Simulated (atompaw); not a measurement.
**Pseudopotential generation for Pt: PAW (atompaw), PBE**

Aim: build the potential from the settings below, then test how well it stands in for the atom: scattering, ghost states and the plane-wave cutoff that it needs.

The numbers are computed with atompaw 4.2.0.5 (PBE, scalar-relativistic, spin-unpolarised reference atom).

### 1 Settings

The settings as typed:

```json
{
 "element": "platinum (Pt, Z = 78)",
 "type": "PAW",
 "frozen core": "[Kr] 4d10 4f14",
 "valence charge": "18",
 "reference configuration": "5s2 5p6 5d9 6s0 6p0 (charge +1)",
 "partial waves": "5s (bound); 6s (bound, empty); 5p (bound); 6p (bound, empty); 5d (bound); 5d channel at 1.4 Ry",
 "local potential": "bessel scheme, radius 1.85 bohr",
 "core correction": "smooth core density matched at 1.35 bohr",
 "augmentation charge": "gaussian compensation charge, radius 1.70 bohr; PAW radius 1.95 bohr; waves and projectors: bloechl"
}
```

The nodes and maxima of the atom's own shells, from an earlier all-electron run, set the scale for the radii.

All-electron outer shells of the reference configuration (PBE, scalar-relativistic, ld1.x):

| shell | level (eV) | outermost node (bohr) | outermost maximum (bohr) |
| --- | --- | --- | --- |
| 4d | -315.02 | 0.20 | 0.42 |
| 5s | -110.05 | 0.49 | 0.87 |
| 4f | -78.27 | – | 0.38 |
| 5p | -64.30 | 0.53 | 0.98 |
| 5d | -14.30 | 0.57 | 1.26 |
| 6s | -12.88 | 1.14 | 2.30 |
| 6p | -6.66 | 1.35 | 3.10 |

### 2 Generating the potential

Pt.input

```
Pt 78
GGA-PBE scalarrelativistic loggrid 2001 logderivrange -10 5 376
6 6 5 4 0 0
6 0 0
6 1 0
5 2 9
0 0 0
c
c
c
c
v
v
c
c
c
v
v
c
c
v
c
2
1.95 1.70 1.85 1.35
n
n
y
1.4
n
bloechl gaussian
bessel
PWSCFOUT
UPFDX 0.0125d0 UPFXMIN -7.d0 UPFZMESH 78.d0
END
```

Command:

```bash
$ atompaw < Pt.input > Pt.log
```

The output, the file Pt (summary file):

```text
 Completed calculations for Pt (AE)

 Exchange-correlation type: GGA, Perdew-Burke-Ernzerhof

 Radial integration grid is logarithmic 
 r0 =   8.7953405E-05 h =   6.8603656E-03   n =      2001 rmax =   8.0000000E+01

 Scalar relativistic calculation

 AEatom converged in  47 iterations
   nz     =  78.00
   delta  =       1.864069946103E-16

 All Electron Orbital energies:         
  n  l      occupancy      energy
  1  0      2.0000000E+00 -5.7657851E+03
  2  0      2.0000000E+00 -1.0133707E+03
  3  0      2.0000000E+00 -2.3849379E+02
  4  0      2.0000000E+00 -5.1722126E+01
  5  0      2.0000000E+00 -8.0887361E+00
  6  0      0.0000000E+00 -9.4666349E-01
  2  1      6.0000000E+00 -8.7817750E+02
  3  1      6.0000000E+00 -1.9913150E+02
  4  1      6.0000000E+00 -3.8816413E+01
  5  1      6.0000000E+00 -4.7263046E+00
  6  1      0.0000000E+00 -4.8925448E-01
  3  2      1.0000000E+01 -1.5648873E+02
  4  2      1.0000000E+01 -2.3153512E+01
  5  2      9.0000000E+00 -1.0513360E+00
  4  3      1.4000000E+01 -5.7524209E+00

 Total energy
   Total                    :   -36826.35643562749465

 ---
 Completed calculations for Pt (SC)

 Exchange-correlation type: GGA, Perdew-Burke-Ernzerhof

 Radial integration grid is logarithmic 
 r0 =   8.7953405E-05 h =   6.8603656E-03   n =      2001 rmax =   8.0000000E+01

 Scalar relativistic calculation

 SCatom converged in   4 iterations
   nz     =  78.00
   delta  =       7.276307490711E-17

 Valence Electron Orbital energies:         
  n  l      occupancy      energy
   5  0      2.0000000E+00 -8.0887361E+00
   6  0      0.0000000E+00 -9.4666349E-01
   5  1      6.0000000E+00 -4.7263046E+00
   6  1      0.0000000E+00 -4.8925448E-01
   5  2      9.0000000E+00 -1.0513360E+00

 Total energy
   Total                    :   -36826.35643563590565
   Valence                  :     -915.67481193075946

 PAW parameters: 
       lmax =            2
         rc =    1.9552635383324175     
        irc =         1460
   rc_shape =    1.7045668984823259     
    rc_vloc =    1.8508398782703919     
    rc_core =    1.3499196551999486     
   Vloc: truncated form - Vps(r)=A.sin(qr)/r for r<rc
   Projector type: Bloechl + Gram-Schmidt ortho.
   Gaussian compensation charge shape with gausstol =   1.0000E-04

 Number of basis functions     6
 No.   n  nodes  l      Energy         Cp coeff         Occ
  1    5    4    0   -0.8088736E+01  0.9205087E+01  0.2000000E+01
  2    6    5    0   -0.9466635E+00  0.3198829E+01  0.0000000E+00
  3    5    3    1   -0.4726305E+01  0.1180809E+02  0.6000000E+01
  4    6    4    1   -0.4892545E+00  0.9691282E+01  0.0000000E+00
  5    5    2    2   -0.1051336E+01  0.1226538E+02  0.9000000E+01
  6  999    3    2    0.1400000E+01  0.1259594E+02  0.0000000E+00

 Eigenvalues of overlap operator (in the basis of projectors):
    1        1.34076114E-01
    2        2.43328150E-01
    3        7.68591066E-01
    4        2.37011566E+00
    5        2.52560872E+00
    6        7.63977289E+00

 Orbital leakage outside PAW augmentation regions
   orb  is_core?  %out_of_sphere
   1 0    T           0.00
   2 0    T           0.00
   3 0    T          -0.00
   4 0    T           0.00
   5 0    F           0.61
   6 0    F          79.69
   2 1    T           0.00
   3 1    T          -0.00
   4 1    T           0.00
   5 1    F           2.90
   6 1    F          94.20
   3 2    T           0.00
   4 2    T           0.00
   5 2    F          26.92
   4 3    T           0.04

 Summary of PAW energies
   Total valence energy     :   -915.67480116729814
   Smooth energy            :    331.17105633943709
   One center               :  -1246.84585750673523
   Smooth kinetic           :     85.94896639031001
   Vloc energy              :    137.21727512746043
   Smooth exch-corr         :    -31.86691996047320
   One-center xc            :   -676.10427369733713
```

Run time: 40 s. Hardware: 1 thread of Intel Xeon Platinum 8259CL at 2.50GHz, shared host.

All-electron and pseudo partial waves u(r) = r·R(r), from the program's wave files:

```csv
r (bohr),6p AE,6p PS
0.075,-0.0033,-0.0070
0.150,-0.0962,-0.0272
0.225,0.0234,-0.0584
0.300,0.1302,-0.0975
0.375,0.1403,-0.1404
0.450,0.0778,-0.1829
0.525,-0.0140,-0.2210
0.600,-0.1034,-0.2514
0.675,-0.1741,-0.2714
0.750,-0.2199,-0.2797
0.825,-0.2411,-0.2757
0.900,-0.2406,-0.2599
0.975,-0.2226,-0.2333
1.050,-0.1913,-0.1978
1.125,-0.1506,-0.1551
1.200,-0.1037,-0.1072
1.275,-0.0531,-0.0561
1.350,-0.0010,-0.0035
1.425,0.0512,0.0493
1.500,0.1024,0.1010
1.575,0.1516,0.1508
1.650,0.1985,0.1981
1.725,0.2427,0.2425
1.800,0.2839,0.2838
1.875,0.3219,0.3219
1.950,0.3569,0.3569
```

### 3 Does it scatter like the atom?

Taken from the files of the generation run. The phase is arctan(r·u′/u) with u = r·R, unwrapped, with energies in Ry. A pole is an energy at which the radial function vanishes at the test radius. The pseudo phase is shifted by a multiple of π to meet the all-electron one at the reference energy. Levels narrower than the energy grid can be missing from the poles. The last column is the largest difference on the grid between −1 and +1 Ry.

| channel | radius (bohr) | reference (Ry) | poles AE | poles PS | window around the reference with phases within 0.05 rad (Ry) | largest difference near zero (rad) |
| --- | --- | --- | --- | --- | --- | --- |
| s | 1.96 | -0.95 | -7.94 | -7.94 | the whole range | 0.003 |
| p | 1.96 | -0.49 | -4.30 | -4.30 | the whole range | 0.000 |
| d | 1.96 | -1.05 | 0.43 | 0.43 | the whole range | 0.000 |

Phases (rad) along the scan:

```csv
E (Ry),s AE,s PS,d AE,d PS
-10.00,1.361,1.361,1.399,1.399
-9.52,1.344,1.344,1.394,1.394
-9.04,1.312,1.311,1.389,1.389
-8.56,1.204,1.204,1.383,1.383
-8.08,-1.387,-1.387,1.376,1.376
-7.60,-1.686,-1.686,1.368,1.368
-7.12,-1.736,-1.736,1.360,1.360
-6.64,-1.762,-1.762,1.350,1.350
-6.16,-1.782,-1.782,1.339,1.339
-5.68,-1.800,-1.800,1.325,1.325
-5.20,-1.819,-1.819,1.309,1.309
-4.72,-1.840,-1.840,1.289,1.289
-4.24,-1.864,-1.864,1.263,1.263
-3.76,-1.893,-1.893,1.228,1.228
-3.28,-1.928,-1.928,1.178,1.178
-2.80,-1.974,-1.974,1.098,1.098
-2.32,-2.036,-2.036,0.949,0.949
-1.84,-2.124,-2.124,0.593,0.593
-1.36,-2.258,-2.258,-0.324,-0.324
-0.88,-2.477,-2.477,-1.095,-1.095
-0.40,-2.846,-2.846,-1.380,-1.380
0.08,-3.366,-3.368,-1.511,-1.511
0.56,-3.835,-3.837,-1.589,-1.589
1.04,-4.131,-4.135,-1.645,-1.645
1.52,-4.308,-4.311,-1.690,-1.690
2.00,-4.419,-4.423,-1.732,-1.732
2.48,-4.495,-4.499,-1.775,-1.775
2.96,-4.550,-4.554,-1.822,-1.822
3.44,-4.592,-4.596,-1.879,-1.878
3.92,-4.625,-4.630,-1.952,-1.952
4.40,-4.652,-4.658,-2.058,-2.057
4.88,-4.676,-4.682,-2.224,-2.222
```

### 4 Plane-wave convergence, by spherical Bessel functions

This step uses the generator's waves and projectors in a separate script. Basis: spherical Bessel functions vanishing at 20 bohr, q² up to the cutoff; potential fixed at the reference.

All-electron valence levels (Ry): 5s -8.0887, 6s -0.9467, 5p -4.7263, 6p -0.4893, 5d -1.0513. The lowest levels of each channel (Ry) by cutoff; the last column sums, over occupied levels, occupation times the distance from the level at 400 Ry. A positive value at high cutoff is not a bound level.

```csv
cutoff (Ry),s #1,s #2,p #1,p #2,d #1,f #1,Σ f·Δε (mRy)
8,-6.8633,-0.8129,-3.3802,-0.3750,-0.5182,-0.0499,15325.6
15,-7.7846,-0.9240,-4.3626,-0.4495,-0.8389,-0.0499,4702.6
25,-8.0592,-0.9458,-4.6681,-0.4821,-1.0119,-0.0499,762.7
40,-8.0881,-0.9466,-4.7231,-0.4889,-1.0495,-0.0499,36.9
50,-8.0887,-0.9467,-4.7259,-0.4892,-1.0511,-0.0499,4.5
55,-8.0887,-0.9467,-4.7261,-0.4892,-1.0512,-0.0499,1.8
60,-8.0887,-0.9467,-4.7263,-0.4892,-1.0513,-0.0499,0.7
80,-8.0887,-0.9467,-4.7263,-0.4893,-1.0513,-0.0499,0.0
400,-8.0887,-0.9467,-4.7263,-0.4893,-1.0513,-0.0499,0.0
```

The sum stays within 10 mRy from 50 Ry and within 1 mRy from 60 Ry. The sum leaves out empty levels, which can need more. Ghost test: no level below the all-electron spectrum of its channel (s, p, d, f tested).

### 5 Results

| quantity | value |
| --- | --- |
| cutoffs for 10 and 1 mRy, occupied levels | 50 Ry and 60 Ry |
| bound ghosts | none found |
| largest phase difference near zero energy, channels read | 0.003 rad |
| lowest eigenvalue of the overlap (Bessel basis) | 0.394 (s) |
| share of valence orbitals outside the PAW sphere | 5s 1 %, 6s 80 %, 5p 3 %, 6p 94 %, 5d 27 % |
| UPF file | written |

In words: By its cutoff, 50 Ry for the looser tolerance, it is of middling hardness. The Bessel-basis test finds no level below the valence levels. Near zero energy the phases of the channels with partial waves agree within 0.003 rad. All of this concerns the isolated atom, not yet a solid.
